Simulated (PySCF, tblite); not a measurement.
# C8H11P: changes of charge, electronic excitations

Aim: compute the changes of charge, electronic excitations of C8H11P (`CP(C)c1ccccc1`).

Programs: tblite 0.8.0 and PySCF 2.14.0, with routines of our own; each step states its level. All values are computed. Atoms count from 0.

### 1 The system as given

20 atoms, charge 0, multiplicity 1; geometry from: start built from the parent or by distance geometry.

### 2 Optimising the geometry with GFN2-xTB

What the job is given:

```
{"job": {"kind": "relax", "xc": "GFN2-xTB", "basis": "xTB"}, "charge": 0, "multiplicity": 1}
C     -1.875800    -1.729400     0.873800
P     -1.169800    -0.218900     1.629600
C     -2.296200     1.026100     0.985500
C      0.351400     0.055300     0.647800
C      1.148600    -1.042100     0.269700
C      2.309900    -0.834700    -0.490400
C      2.721200     0.463900    -0.822700
C      1.969000     1.552200    -0.387600
C      0.797900     1.328700     0.346000
H     -2.920200    -1.877300     1.254500
H     -1.324600    -2.623200     1.124500
H     -1.947900    -1.643300    -0.210800
H     -2.041300     2.041700     1.322300
H     -3.319600     0.844600     1.342200
H     -2.352700     1.033600    -0.110900
H      0.878100    -2.057600     0.537800
H      2.922500    -1.678100    -0.788600
H      3.627200     0.607200    -1.386800
H      2.270900     2.560900    -0.624500
H      0.241100     2.211600     0.685400
```

Command:

```bash
$ OMP_NUM_THREADS=1 python redox_run.py task.json out
```

One launch serves the whole session: the jobs run in the order shown.

Standard output:

```text
step      E/eV     max force
  0    -686.40450    1.731
  1    -686.51231    0.700
  2    -686.53363    0.232
  3    -686.54102    0.194
  4    -686.54575    0.139
  5    -686.54882    0.140
  6    -686.55231    0.129
  7    -686.55506    0.125
  8    -686.55755    0.130
  9    -686.56000    0.136
 10    -686.56233    0.114
 11    -686.56392    0.101
 12    -686.56493    0.079
 13    -686.56572    0.065
 14    -686.56640    0.064
 15    -686.56691    0.053
 16    -686.56731    0.048
 17    -686.56773    0.043
 18    -686.56818    0.050
 19    -686.56853    0.040
 20    -686.56868    0.025
 21    -686.56876    0.022
 22    -686.56884    0.021
 23    -686.56893    0.027
 24    -686.56903    0.026
 25    -686.56910    0.019
 26    -686.56916    0.018
 27    -686.56922    0.021
 28    -686.56929    0.018
 29    -686.56936    0.020
 30    -686.56943    0.020
 31    -686.56953    0.027
 32    -686.56965    0.032
 33    -686.56979    0.032
 34    -686.56993    0.038
 35    -686.57008    0.034
 36    -686.57023    0.031
 37    -686.57036    0.033
 38    -686.57047    0.025
 39    -686.57056    0.021
 40    -686.57065    0.022
 41    -686.57073    0.026
 42    -686.57080    0.025
 43    -686.57085    0.015
 44    -686.57088    0.013
 45    -686.57091    0.012
 46    -686.57093    0.010
```

The steps of the relaxation: (not every step is listed)

| step | energy from step 0 (eV) | largest force (eV/Å) |
| --- | --- | --- |
| 0 | 0.0000 | 1.7307 |
| 1 | -0.1078 | 0.7004 |
| 2 | -0.1291 | 0.2315 |
| 3 | -0.1365 | 0.1943 |
| 4 | -0.1413 | 0.1387 |
| 5 | -0.1443 | 0.1401 |
| 6 | -0.1478 | 0.1291 |
| 7 | -0.1506 | 0.1254 |
| 8 | -0.1531 | 0.1304 |
| 11 | -0.1594 | 0.1005 |
| 14 | -0.1619 | 0.0637 |
| 17 | -0.1632 | 0.0430 |
| 20 | -0.1642 | 0.0254 |
| 23 | -0.1644 | 0.0271 |
| 26 | -0.1647 | 0.0185 |
| 29 | -0.1649 | 0.0200 |
| 32 | -0.1652 | 0.0321 |
| 35 | -0.1656 | 0.0342 |
| 38 | -0.1660 | 0.0249 |
| 41 | -0.1662 | 0.0265 |
| 42 | -0.1663 | 0.0247 |
| 43 | -0.1663 | 0.0153 |
| 44 | -0.1664 | 0.0127 |
| 45 | -0.1664 | 0.0123 |
| 46 | -0.1664 | 0.0100 |

Close pairs (by a distance rule), those that changed most:

| bond | before (Å) | after (Å) | change (Å) |
| --- | --- | --- | --- |
| P1–C2 | 1.798 | 1.855 | +0.057 |
| C0–H9 | 1.121 | 1.089 | -0.033 |
| C0–P1 | 1.831 | 1.855 | +0.024 |
| C4–C5 | 1.403 | 1.383 | -0.021 |
| C5–C6 | 1.402 | 1.384 | -0.018 |
| C8–H19 | 1.098 | 1.080 | -0.017 |
| C7–C8 | 1.400 | 1.383 | -0.017 |
| C3–C4 | 1.408 | 1.392 | -0.017 |

The end geometry stands in the next job.

### 3 Infrared spectrum with GFN2-xTB

What the job is given:

```
{"job": {"kind": "ir", "xc": "GFN2-xTB", "basis": "xTB"}, "charge": 0, "multiplicity": 1}
C     -1.854020    -1.710096     0.864880
P     -1.137024    -0.227410     1.718566
C     -2.269621     1.037639     0.971169
C      0.339673     0.038553     0.661945
C      1.125406    -1.037251     0.259993
C      2.277191    -0.832554    -0.477033
C      2.673550     0.451812    -0.808702
C      1.915575     1.530933    -0.387216
C      0.763401     1.326680     0.349371
H     -2.889919    -1.813962     1.182960
H     -1.318659    -2.607294     1.166655
H     -1.811799    -1.603072    -0.218034
H     -2.019881     2.027118     1.347328
H     -3.286619     0.805971     1.282970
H     -2.208613     1.031056    -0.116282
H      0.835001    -2.043863     0.522829
H      2.870335    -1.679865    -0.790242
H      3.572393     0.611340    -1.385963
H      2.224759     2.537423    -0.631029
H      0.188575     2.178199     0.682723
```

Standard output:

```text
mode    cm-1     km/mol
  1     -14.8      0.66
  2     113.1      1.43
  3     158.9      0.00
  4     196.7      0.01
  5     208.9      0.08
  6     262.6      0.27
  7     284.1      0.14
  8     285.7      0.45
  9     360.9      0.02
 10     378.4      0.61
 11     466.7      3.10
 12     586.5      0.02
 13     656.0      0.47
 14     672.2      8.31
 15     708.6     11.91
 16     734.3     28.88
 17     736.3     21.99
 18     817.8     10.25
 19     857.3      8.25
 20     870.7      0.91
 21     892.0      5.17
 22     896.4     27.27
 23     924.3      0.01
 24     930.7      1.85
 25     933.1     42.41
 26     971.5      0.78
 27    1085.9      0.02
 28    1119.7      1.40
 29    1124.1      0.03
 30    1182.3      0.00
 31    1204.3      0.61
 32    1278.7      0.30
 33    1316.1      1.12
 34    1316.3      0.06
 35    1317.8      0.23
 36    1422.9      0.64
 37    1437.3      0.91
 38    1447.0      2.10
 39    1456.3      3.01
 40    1461.7      4.27
 41    1473.4      4.32
 42    1579.0      0.07
 43    1590.2      5.73
 44    2989.3      1.66
 45    2993.4     13.53
 46    3007.3      2.03
 47    3014.4     33.15
 48    3021.8      9.88
 49    3023.7     11.11
 50    3068.1      7.12
 51    3070.5     14.41
 52    3080.7     41.59
 53    3084.3     89.48
 54    3090.1     42.05
ZPE 425.721  H(298)-E 454.168  G(298)-E 334.409 kJ/mol  S 401.67 J/(mol K)
```

The strongest bands and the atoms that carry them (share of the mass-weighted mode):

| cm⁻¹ | km/mol | atoms |
| --- | --- | --- |
| 734 | 28.9 | P1 31 %, C0 25 %, C2 25 % |
| 736 | 22.0 | H17 20 %, H16 16 %, H18 16 %, H15 12 % |
| 896 | 27.3 | H13 16 %, H9 16 % |
| 933 | 42.4 | H12 17 %, H10 17 %, H14 15 %, H11 14 % |
| 3014 | 33.1 | H9 48 %, H13 40 % |
| 3081 | 41.6 | H15 33 %, H19 31 %, H17 29 % |
| 3084 | 89.5 | H19 37 %, H15 33 %, H16 11 %, H18 11 % |
| 3090 | 42.0 | H17 43 %, H16 16 %, H18 14 %, H15 10 % |

### 4 Geometry optimisation at PBE0-D3(BJ)/def2-SVP

The job, as its differences from that of step 3:

```diff
@@ -1,2 +1,2 @@
-{"job": {"kind": "ir", "xc": "GFN2-xTB", "basis": "xTB"}, "charge": 0, "multiplicity": 1}
+{"job": {"xc": "PBE0", "basis": "def2-SVP", "d3": "d3bj", "grid": 1, "kind": "geom"}, "charge": 0, "multiplicity": 1}
 C     -1.854020    -1.710096     0.864880
```

Standard output:

```text
step   0  E = -652.01299376  max force = 0.009518
step   1  E = -652.01520646  max force = 0.001449
step   2  E = -652.01526152  max force = 0.000195
step   3  E = -652.01528288  max force = 0.000285
step   4  E = -652.01529212  max force = 0.000119
optimisation converged
```

Wall time 95 s (1 thread of Arm Neoverse V1, shared host); peak memory 0.81 GiB.

Relaxation path:

| step | energy from step 0 (eV) | largest force component (eV/Å) |
| --- | --- | --- |
| 0 | 0.0000 | 0.4894 |
| 1 | -0.0602 | 0.0745 |
| 2 | -0.0617 | 0.0100 |
| 3 | -0.0623 | 0.0147 |
| 4 | -0.0625 | 0.0061 |

Distances of close pairs at the start and the end, largest changes first:

| bond | before (Å) | after (Å) | change (Å) |
| --- | --- | --- | --- |
| C4–H15 | 1.080 | 1.093 | +0.013 |
| C8–H19 | 1.080 | 1.092 | +0.012 |
| C6–H17 | 1.080 | 1.092 | +0.012 |
| C0–H11 | 1.089 | 1.101 | +0.012 |
| C5–H16 | 1.081 | 1.093 | +0.012 |
| C2–H14 | 1.089 | 1.101 | +0.012 |
| C7–H18 | 1.081 | 1.093 | +0.012 |
| C0–H9 | 1.089 | 1.101 | +0.012 |

The final coordinates are the input of the step that follows.

| at the end point | value |
| --- | --- |
| rotational constants (GHz, main isotopes) | 2.854, 0.940, 0.755 |
| dipole moment (D) | 1.25 |

### 5 Single point (C₈H₁₁P): wB97X-D3(BJ)/ma-def2-SVP

Geometry: PBE0-D3(BJ)/def2-SVP.

What the job is given:

```
{"job": {"kind": "sp", "xc": "wB97X", "basis": "ma-def2-SVP", "d3": "d3bj", "grid": 2}, "charge": 0, "multiplicity": 1}
C     -1.889948    -1.718868     0.852453
P     -1.154355    -0.237083     1.680899
C     -2.286152     1.065683     1.014913
C      0.338809     0.031989     0.641777
C      1.136303    -1.050552     0.240502
C      2.314054    -0.847338    -0.475188
C      2.726376     0.443974    -0.799973
C      1.949710     1.529634    -0.399198
C      0.771126     1.326016     0.315669
H     -2.910206    -1.856913     1.241405
H     -1.320380    -2.622461     1.112799
H     -1.929121    -1.619648    -0.243602
H     -1.986214     2.057254     1.382967
H     -3.297162     0.869306     1.402917
H     -2.316962     1.082076    -0.085865
H      0.837232    -2.072489     0.485759
H      2.914153    -1.707541    -0.782290
H      3.649778     0.603425    -1.361407
H      2.262079     2.547488    -0.645715
H      0.182046     2.194332     0.619874
```

Standard output:

```text
coarse grid: 17136 points
cycle   1  E = -652.5919150517  dE =  1.549e+00  |g| = 2.595e-01  |ddm| = 9.604e+00
cycle   2  E = -652.6181580304  dE = -2.624e-02  |g| = 8.171e-02  |ddm| = 1.390e+00
cycle   3  E = -652.6199831715  dE = -1.825e-03  |g| = 4.531e-02  |ddm| = 4.135e-01
cycle   4  E = -652.6205487087  dE = -5.655e-04  |g| = 9.314e-03  |ddm| = 1.807e-01
cycle   5  E = -652.6205743684  dE = -2.566e-05  |g| = 3.786e-03  |ddm| = 3.485e-02
cycle   6  E = -652.6205797348  dE = -5.366e-06  |g| = 8.918e-04  |ddm| = 1.649e-02
final grid: 160688 points
cycle   7  E = -652.6973905017  dE = -2.058e-05  |g| = 2.814e-03  |ddm| = 1.512e-01
cycle   8  E = -652.6973917776  dE = -1.276e-06  |g| = 2.029e-03  |ddm| = 1.796e-02
cycle   9  E = -652.6973928221  dE = -1.044e-06  |g| = 1.989e-04  |ddm| = 4.725e-03
cycle  10  E = -652.6973928359  dE = -1.383e-08  |g| = 1.604e-04  |ddm| = 1.581e-03
cycle  11  E = -652.6973928439  dE = -8.003e-09  |g| = 2.350e-05  |ddm| = 4.684e-04
converged SCF energy = -652.6973928439
```

It took 21 s on 1 thread of Arm Neoverse V1, shared host; peak memory 1.1 GiB.

### 6 Single point (C8H11P+ (doublet)): wB97X-D3(BJ)/ma-def2-SVP

Geometry: PBE0-D3(BJ)/def2-SVP, that of another charge or spin state.

The job, as its differences from that of step 5:

```diff
@@ -1,2 +1,2 @@
-{"job": {"kind": "sp", "xc": "wB97X", "basis": "ma-def2-SVP", "d3": "d3bj", "grid": 2}, "charge": 0, "multiplicity": 1}
+{"job": {"kind": "sp", "xc": "wB97X", "basis": "ma-def2-SVP", "d3": "d3bj", "grid": 2}, "charge": 1, "multiplicity": 2}
 C     -1.889948    -1.718868     0.852453
```

Standard output:

```text
final grid: 160688 points
cycle   1  E = -652.3854021435  dE = -2.274e-02  |g| = 1.365e-01  |ddm| = 1.368e+00
cycle   2  E = -652.3894530993  dE = -4.051e-03  |g| = 1.166e-01  |ddm| = 8.248e-01
cycle   3  E = -652.3972100798  dE = -7.757e-03  |g| = 2.096e-02  |ddm| = 3.400e-01
cycle   4  E = -652.3975506528  dE = -3.406e-04  |g| = 6.781e-03  |ddm| = 5.283e-02
cycle   5  E = -652.3977312325  dE = -1.806e-04  |g| = 4.408e-03  |ddm| = 4.385e-02
cycle   6  E = -652.3977910865  dE = -5.985e-05  |g| = 2.460e-03  |ddm| = 2.317e-02
cycle   7  E = -652.3978354773  dE = -4.439e-05  |g| = 1.295e-03  |ddm| = 2.801e-02
cycle   8  E = -652.3978457472  dE = -1.027e-05  |g| = 4.469e-04  |ddm| = 1.764e-02
cycle   9  E = -652.3978465451  dE = -7.979e-07  |g| = 2.791e-04  |ddm| = 4.122e-03
cycle  10  E = -652.3978467420  dE = -1.969e-07  |g| = 1.143e-04  |ddm| = 2.134e-03
cycle  11  E = -652.3978468081  dE = -6.602e-08  |g| = 7.706e-05  |ddm| = 1.099e-03
cycle  12  E = -652.3978468437  dE = -3.566e-08  |g| = 4.808e-05  |ddm| = 7.616e-04
cycle  13  E = -652.3978468618  dE = -1.812e-08  |g| = 2.904e-05  |ddm| = 6.144e-04
cycle  14  E = -652.3978468668  dE = -4.988e-09  |g| = 1.745e-05  |ddm| = 3.388e-04
converged SCF energy = -652.3978468668
```

Run time: 52 s. Hardware: 1 thread of Arm Neoverse V1, shared host; peak memory 1.3 GiB.

### 7 Optimising the geometry with GFN2-xTB

This step treats C8H11P+ (doublet), labelled `C[P+](C)c1ccccc1` (the label fixes atoms and charge, not where charge and spin sit).

What the job is given:

```
{"job": {"kind": "relax", "xc": "GFN2-xTB", "basis": "xTB"}, "charge": 1, "multiplicity": 2}
C     -1.873700    -1.725000     0.847200
P     -1.165100    -0.228400     1.657900
C     -2.268700     1.058100     1.018100
C      0.336300     0.046600     0.621200
C      1.133100    -1.054400     0.251800
C      2.303100    -0.849100    -0.484000
C      2.726800     0.449800    -0.811000
C      1.961200     1.538600    -0.394200
C      0.780100     1.319200     0.314400
H     -2.919600    -1.859600     1.246700
H     -1.327300    -2.626400     1.105900
H     -1.937600    -1.626400    -0.243700
H     -1.997400     2.059600     1.399600
H     -3.289700     0.867400     1.394000
H     -2.324400     1.099000    -0.085400
H      0.830900    -2.070600     0.506800
H      2.915400    -1.701400    -0.779300
H      3.646300     0.592000    -1.364900
H      2.260000     2.553400    -0.637300
H      0.191400     2.197200     0.628700
```

Standard output:

```text
step      E/eV     max force
  0    -674.03802    2.245
  1    -674.19332    1.581
  2    -674.27183    0.796
  3    -674.30656    0.342
  4    -674.31652    0.192
  5    -674.32086    0.181
  6    -674.32634    0.180
  7    -674.33143    0.180
  8    -674.33691    0.190
  9    -674.34223    0.162
 10    -674.34709    0.166
 11    -674.35085    0.139
 12    -674.35328    0.097
 13    -674.35472    0.080
 14    -674.35570    0.087
 15    -674.35648    0.086
 16    -674.35724    0.081
 17    -674.35804    0.083
 18    -674.35874    0.078
 19    -674.35926    0.051
 20    -674.35968    0.054
 21    -674.36009    0.067
 22    -674.36047    0.057
 23    -674.36073    0.043
 24    -674.36089    0.029
 25    -674.36105    0.045
 26    -674.36124    0.048
 27    -674.36140    0.033
 28    -674.36149    0.026
 29    -674.36154    0.025
 30    -674.36160    0.030
 31    -674.36171    0.040
 32    -674.36187    0.039
 33    -674.36206    0.042
 34    -674.36226    0.041
 35    -674.36249    0.050
 36    -674.36278    0.069
 37    -674.36311    0.065
 38    -674.36336    0.035
 39    -674.36350    0.026
 40    -674.36357    0.020
 41    -674.36363    0.022
 42    -674.36368    0.012
 43    -674.36370    0.013
 44    -674.36372    0.010
 45    -674.36374    0.012
 46    -674.36375    0.008
```

The steps of the relaxation: (not every step is listed)

| step | energy from step 0 (eV) | largest force (eV/Å) |
| --- | --- | --- |
| 0 | 0.0000 | 2.2449 |
| 1 | -0.1553 | 1.5814 |
| 2 | -0.2338 | 0.7960 |
| 3 | -0.2685 | 0.3424 |
| 4 | -0.2785 | 0.1921 |
| 5 | -0.2828 | 0.1811 |
| 6 | -0.2883 | 0.1800 |
| 7 | -0.2934 | 0.1804 |
| 8 | -0.2989 | 0.1897 |
| 11 | -0.3128 | 0.1389 |
| 14 | -0.3177 | 0.0872 |
| 17 | -0.3200 | 0.0829 |
| 20 | -0.3217 | 0.0543 |
| 23 | -0.3227 | 0.0431 |
| 26 | -0.3232 | 0.0484 |
| 29 | -0.3235 | 0.0254 |
| 32 | -0.3238 | 0.0393 |
| 35 | -0.3245 | 0.0497 |
| 38 | -0.3253 | 0.0352 |
| 41 | -0.3256 | 0.0218 |
| 42 | -0.3257 | 0.0116 |
| 43 | -0.3257 | 0.0132 |
| 44 | -0.3257 | 0.0102 |
| 45 | -0.3257 | 0.0124 |
| 46 | -0.3257 | 0.0085 |

Close pairs (by a distance rule), those that changed most:

| bond | before (Å) | after (Å) | change (Å) |
| --- | --- | --- | --- |
| P1–C3 | 1.845 | 1.797 | -0.048 |
| C0–H9 | 1.128 | 1.089 | -0.038 |
| C8–H19 | 1.103 | 1.079 | -0.023 |
| C3–C8 | 1.382 | 1.401 | +0.019 |
| C4–C5 | 1.397 | 1.380 | -0.018 |
| C0–P1 | 1.844 | 1.827 | -0.017 |
| C2–H12 | 1.106 | 1.089 | -0.017 |
| C2–H13 | 1.105 | 1.089 | -0.015 |

The next job starts from the end point, and lists it.

### 8 Infrared spectrum with GFN2-xTB

What the job is given:

```
{"job": {"kind": "ir", "xc": "GFN2-xTB", "basis": "xTB"}, "charge": 1, "multiplicity": 2}
C     -1.938761    -1.787898     0.865543
P     -1.177291    -0.225018     1.426858
C     -2.350919     1.118065     1.032094
C      0.380564     0.043463     0.573021
C      1.178793    -1.051056     0.216556
C      2.347636    -0.844024    -0.486800
C      2.758640     0.448296    -0.791676
C      1.988001     1.538863    -0.405737
C      0.817127     1.345902     0.298724
H     -2.936565    -1.873936     1.293689
H     -1.354350    -2.649417     1.183445
H     -2.012742    -1.785412    -0.223598
H     -2.027274     2.064116     1.463001
H     -3.328613     0.870968     1.444096
H     -2.432703     1.224185    -0.051484
H      0.878950    -2.055829     0.473033
H      2.949856    -1.688175    -0.784194
H      3.692976     0.606841    -1.307647
H      2.311128     2.540803    -0.641993
H      0.236416     2.198907     0.615692
```

Standard output:

```text
mode    cm-1     km/mol
  1      38.3      0.22
  2     100.8      4.70
  3     118.5      0.20
  4     153.4      1.15
  5     160.8      0.39
  6     229.2      0.85
  7     241.4     13.03
  8     280.2      2.47
  9     353.1      0.01
 10     387.0      2.70
 11     428.4      2.07
 12     571.3      0.11
 13     634.1     37.42
 14     666.2      4.69
 15     732.2     16.54
 16     735.0     39.92
 17     771.8     24.94
 18     812.6      5.56
 19     832.5      0.04
 20     862.2     35.44
 21     881.0     24.89
 22     899.9      3.47
 23     925.7     80.60
 24     926.0      3.21
 25     931.9      9.36
 26     966.8      4.93
 27    1068.7     23.21
 28    1076.3     41.72
 29    1116.5      1.35
 30    1171.1      0.05
 31    1191.9      0.42
 32    1255.3      1.69
 33    1301.1     20.15
 34    1308.4     22.89
 35    1324.6      0.14
 36    1378.7      7.70
 37    1389.6      5.61
 38    1405.7      0.60
 39    1407.4     23.12
 40    1409.4     24.10
 41    1421.7     18.89
 42    1528.9      0.19
 43    1544.0     28.51
 44    2972.9      6.73
 45    2975.5      7.78
 46    3014.2      0.32
 47    3019.6      7.63
 48    3021.0      8.79
 49    3023.7      8.01
 50    3087.8      0.84
 51    3088.3      2.30
 52    3099.7      0.61
 53    3106.9      1.99
 54    3111.8      0.48
ZPE 421.450  H(298)-E 450.874  G(298)-E 327.682 kJ/mol  S 413.19 J/(mol K)
```

Which atoms move in the most intense modes:

| cm⁻¹ | km/mol | atoms |
| --- | --- | --- |
| 634 | 37.4 | C3 20 %, C7 13 %, C5 13 %, C4 10 % |
| 735 | 39.9 | P1 13 % |
| 772 | 24.9 | P1 28 %, C2 22 %, C0 22 % |
| 862 | 35.4 | H9 16 %, H13 16 %, H10 11 %, H12 11 % |
| 881 | 24.9 | H14 21 %, H11 21 %, H9 12 %, H13 12 % |
| 926 | 80.6 | H12 13 %, H10 12 % |
| 1076 | 41.7 | C3 44 %, H15 13 %, H19 13 % |
| 1544 | 28.5 | C7 27 %, C5 26 %, C4 18 %, C8 17 % |

### 9 Relaxing the molecule at PBE0-D3(BJ)/def2-SVP

This step treats C₈H₁₁P+ (doublet), labelled `C[P+](C)c1ccccc1` (the label fixes atoms and charge, not where charge and spin sit).

The job, as its differences from that of step 8:

```diff
@@ -1,2 +1,2 @@
-{"job": {"kind": "ir", "xc": "GFN2-xTB", "basis": "xTB"}, "charge": 1, "multiplicity": 2}
+{"job": {"xc": "PBE0", "basis": "def2-SVP", "d3": "d3bj", "grid": 1, "kind": "geom"}, "charge": 1, "multiplicity": 2}
 C     -1.938761    -1.787898     0.865543
```

Standard output:

```text
step   0  E = -651.74476506  max force = 0.021417
step   1  E = -651.74859661  max force = 0.005660
step   2  E = -651.74879685  max force = 0.002191
step   3  E = -651.74892370  max force = 0.001034
step   4  E = -651.74894790  max force = 0.000282
step   5  E = -651.74896769  max force = 0.000407
step   6  E = -651.74897134  max force = 0.000243
optimisation converged
```

Run time: 3.9 min. Hardware: 1 thread of Arm Neoverse V1, shared host; peak memory 0.88 GiB.

Step by step:

| step | energy from step 0 (eV) | largest force component (eV/Å) |
| --- | --- | --- |
| 0 | 0.0000 | 1.1013 |
| 1 | -0.1043 | 0.2910 |
| 2 | -0.1097 | 0.1127 |
| 3 | -0.1132 | 0.0532 |
| 4 | -0.1138 | 0.0145 |
| 5 | -0.1144 | 0.0209 |
| 6 | -0.1145 | 0.0125 |

Distances of close pairs at the start and the end, largest changes first:

| bond | before (Å) | after (Å) | change (Å) |
| --- | --- | --- | --- |
| P1–C3 | 1.797 | 1.760 | -0.036 |
| C0–P1 | 1.827 | 1.802 | -0.025 |
| P1–C2 | 1.827 | 1.802 | -0.024 |
| C6–H17 | 1.079 | 1.092 | +0.013 |
| C5–H16 | 1.079 | 1.092 | +0.013 |
| C7–H18 | 1.079 | 1.092 | +0.013 |
| C4–H15 | 1.079 | 1.092 | +0.012 |
| C3–C4 | 1.401 | 1.413 | +0.012 |

The end geometry stands in the next job.

| at the end point | value |
| --- | --- |
| point group (found at 0.08 Å tolerance) | Cs |
| rotational constants (GHz, main isotopes) | 2.904, 0.930, 0.724 |
| ⟨S²⟩ | 0.763 |

(Part 1 of 3 ends here.)
